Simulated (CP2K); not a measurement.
# [CuH2]− (SMILES [H][Cu-][H]) at GFN0-xTB

What is the energy change on altering one bond length of [CuH2]− at GFN0-xTB? 

The results are computed with CP2K 2026.2.

3 further runs of the same task are left out: 1 that didn't finish, 2 set aside as unsound or not needed.

## (1) The molecule

[CuH2]− has 3 atoms, charge -1, and is taken as a singlet. As SMILES, `[H][Cu-][H]`. The shape comes from GFN2-xTB, which is rough for such elements, and wasn't checked as a minimum.

Bond lengths: Cu1–H2 1.553 Å, Cu1–H3 1.553 Å. Angles: H2–Cu1–H3 180.0°.

## (2) Energy and forces at GFN0-xTB

Contents of calc.inp:

```
&GLOBAL
   PROJECT_NAME calc
   RUN_TYPE ENERGY_FORCE
   PRINT_LEVEL MEDIUM
&END GLOBAL

&FORCE_EVAL
   METHOD Quickstep
   &DFT
      CHARGE -1
      &QS
         METHOD XTB
         EPS_DEFAULT 1.0E-10
         &XTB
            GFN_TYPE 0
            CHECK_ATOMIC_CHARGES F
         &END XTB
      &END QS
      &POISSON
         PERIODIC NONE
         POISSON_SOLVER ANALYTIC
      &END POISSON
      &SCF
         SCF_GUESS ATOMIC
         EPS_SCF 1.0E-07
         MAX_SCF 150
         ADDED_MOS 2
         &DIAGONALIZATION
            ALGORITHM STANDARD
         &END DIAGONALIZATION
         &MIXING
            METHOD DIRECT_P_MIXING
            ALPHA 0.4
         &END MIXING
         &SMEAR ON
            METHOD FERMI_DIRAC
            ELECTRONIC_TEMPERATURE [K] 300
         &END SMEAR
      &END SCF
      &PRINT
         &MOMENTS
            PERIODIC F
            REFERENCE COM
            MAX_MOMENT 1
         &END MOMENTS
         &MO ON
            ENERGIES T
            OCCUPATION_NUMBERS T
            NDIGITS 6
            &EACH
               QS_SCF 0
            &END EACH
            ADD_LAST NUMERIC
         &END MO
         &HIRSHFELD OFF
         &END HIRSHFELD
      &END PRINT
   &END DFT
   &SUBSYS
      &CELL
         ABC 12 12 15.1
         PERIODIC NONE
      &END CELL
      &COORD
         SCALED T
         Cu   0.50002000   0.50001125   0.50000099
         H    0.49854250   0.49819708   0.60282550
         H    0.50145750   0.50180292   0.39717450
      &END COORD
   &END SUBSYS
   &PRINT
      &FORCES ON
      &END FORCES
   &END PRINT
&END FORCE_EVAL
```

The run is started by

```sh
$ OMP_NUM_THREADS=1 cp2k.psmp -i calc.inp -o calc.out
```

Standard output, shortened:

```text
CP2K| version string:                                       CP2K version 2026.2
[...]
 GLOBAL| Method name                                                        CP2K
[...]
 GLOBAL| Run type                                                   ENERGY_FORCE
[...]
                             - Atoms:                                          3
[...]
                             - Spherical basis functions:                     13
[...]
 Number of electrons:                                                         14
[...]
  Fermi energy:                                                -0.14471228762257
[...]
 TB_DIPOLE| Moment [Debye]          0.00103675       0.00058275       0.00011982
 TB_DIPOLE| Derivative [a.u.]       0.00000000       0.00000000       0.00000000
[...]
 ENERGY| Total FORCE_EVAL ( QS ) energy [hartree]             -7.072260333810794
 FORCES| Atomic forces [hartree/bohr]
 FORCES|   Atom     x               y               z               |f|
 FORCES|      1 -1.33463453E-05 -7.48746047E-06 -3.44687543E-06   1.56865530E-05
 FORCES|      2  1.61424912E-04  1.95170972E-04 -1.37362944E-02   1.37386292E-02
 FORCES|      3 -1.48078567E-04 -1.87683511E-04  1.37397412E-02   1.37418209E-02
 FORCES| Sum    -2.71050543E-19  7.58941521E-19  3.46944695E-18
 FORCES| Total atomic force                                       3.56181453E-18
[...]
```

Wall time 0.43 s (1 thread of Arm Neoverse N1, shared host); peak memory 0.14 GiB.

## (3) The distorted shape at the same level

Contents of gas.inp:

```
&GLOBAL
 PROJECT gas
 RUN_TYPE ENERGY_FORCE
 PRINT_LEVEL MEDIUM
&END
&FORCE_EVAL
 METHOD QS
 &DFT
  CHARGE -1
  MULTIPLICITY 1
  &QS
   METHOD XTB
   EPS_DEFAULT 1.0E-10
   &XTB
    GFN_TYPE 0
    CHECK_ATOMIC_CHARGES F
   &END
  &END
  &POISSON
   PERIODIC NONE
   POISSON_SOLVER ANALYTIC
  &END
  &SCF
   SCF_GUESS ATOMIC
   EPS_SCF 1.0E-07
   MAX_SCF 150
   ADDED_MOS 2
   &DIAGONALIZATION
    ALGORITHM STANDARD
   &END
   &MIXING
    METHOD DIRECT_P_MIXING
    ALPHA 0.4
   &END
   &SMEAR ON
    METHOD FERMI_DIRAC
    ELECTRONIC_TEMPERATURE [K] 300
   &END
  &END
  &PRINT
   &MOMENTS
    PERIODIC F
    REFERENCE COM
    MAX_MOMENT 1
   &END
   &MO ON
    ENERGIES T
    OCCUPATION_NUMBERS T
    NDIGITS 6
    &EACH
     QS_SCF 0
    &END
    ADD_LAST NUMERIC
   &END
   &HIRSHFELD OFF
   &END
  &END
 &END
 &SUBSYS
  &CELL
   ABC [angstrom] 12 12 15
   PERIODIC NONE
  &END
  &COORD
   SCALED T
   Cu   0.50009188   0.50010083   0.49482433
   H    0.49861438   0.49828667   0.59833433
   H    0.50138562   0.50171333   0.40166567
  &END
 &END
 &PRINT
  &FORCES ON
  &END
 &END
&END
```

The run is started by

```sh
$ OMP_NUM_THREADS=1 cp2k.psmp -i gas.inp > gas.out 2>&1
```

Standard output, shortened:

```text
CP2K| version string:                                       CP2K version 2026.2
[...]
 GLOBAL| Method name                                                        CP2K
[...]
 GLOBAL| Run type                                                   ENERGY_FORCE
[...]
                             - Atoms:                                          3
[...]
                             - Spherical basis functions:                     13
[...]
 Number of electrons:                                                         14
[...]
  Fermi energy:                                                -0.14469040413861
[...]
 TB_DIPOLE| Moment [Debye]          0.00871803       0.01014203      -0.68947036
 TB_DIPOLE| Derivative [a.u.]       0.00000000       0.00000000       0.00000000
[...]
 ENERGY| Total FORCE_EVAL ( QS ) energy [hartree]             -7.070978322380913
 FORCES| Atomic forces [hartree/bohr]
 FORCES|   Atom     x               y               z               |f|
 FORCES|      1 -4.91868908E-04 -6.02267949E-04  4.28532961E-02   4.28603505E-02
 FORCES|      2  1.51696701E-04  1.82536532E-04 -1.27943435E-02   1.27965447E-02
 FORCES|      3  3.40172207E-04  4.19731417E-04 -3.00589526E-02   3.00638075E-02
 FORCES| Sum    -5.42101086E-20 -5.96311195E-19 -1.38777878E-17
 FORCES| Total atomic force                                       1.38906991E-17
[...]
```

It took 0.44 s on 1 thread of Arm Neoverse N1, shared host; peak memory 0.14 GiB.

## (4) Summary of results

At GFN0-xTB:

```
                                                          quantity         value
                                         first shape: total energy   -7.07226 Eh
                                          first shape: HOMO energy     -10.96 eV
                                          first shape: LUMO energy      -3.01 eV
                                        first shape: HOMO–LUMO gap       7.96 eV
                                    first shape: dispersion energy  -6.34 kJ/mol
                             first shape: largest force on an atom    0.707 eV/Å
                                     distorted shape: total energy   -7.07098 Eh
                                      distorted shape: HOMO energy     -10.93 eV
                                      distorted shape: LUMO energy      -3.01 eV
                                    distorted shape: HOMO–LUMO gap       7.92 eV
                                distorted shape: dispersion energy  -7.00 kJ/mol
                         distorted shape: largest force on an atom    2.204 eV/Å
energy change with the Cu1–H3 bond shortened from 1.553 to 1.398 Å      0.035 eV
```

**Reading.** With the Cu1–H3 bond shortened from 1.553 to 1.398 Å the energy rises by 0.03 eV (3.4 kJ/mol). The first shape isn't relaxed at this level, so the change isn't measured from a minimum. The largest force (first shape) is 0.71 eV/Å: the shape isn't a stationary point for this species at this level.
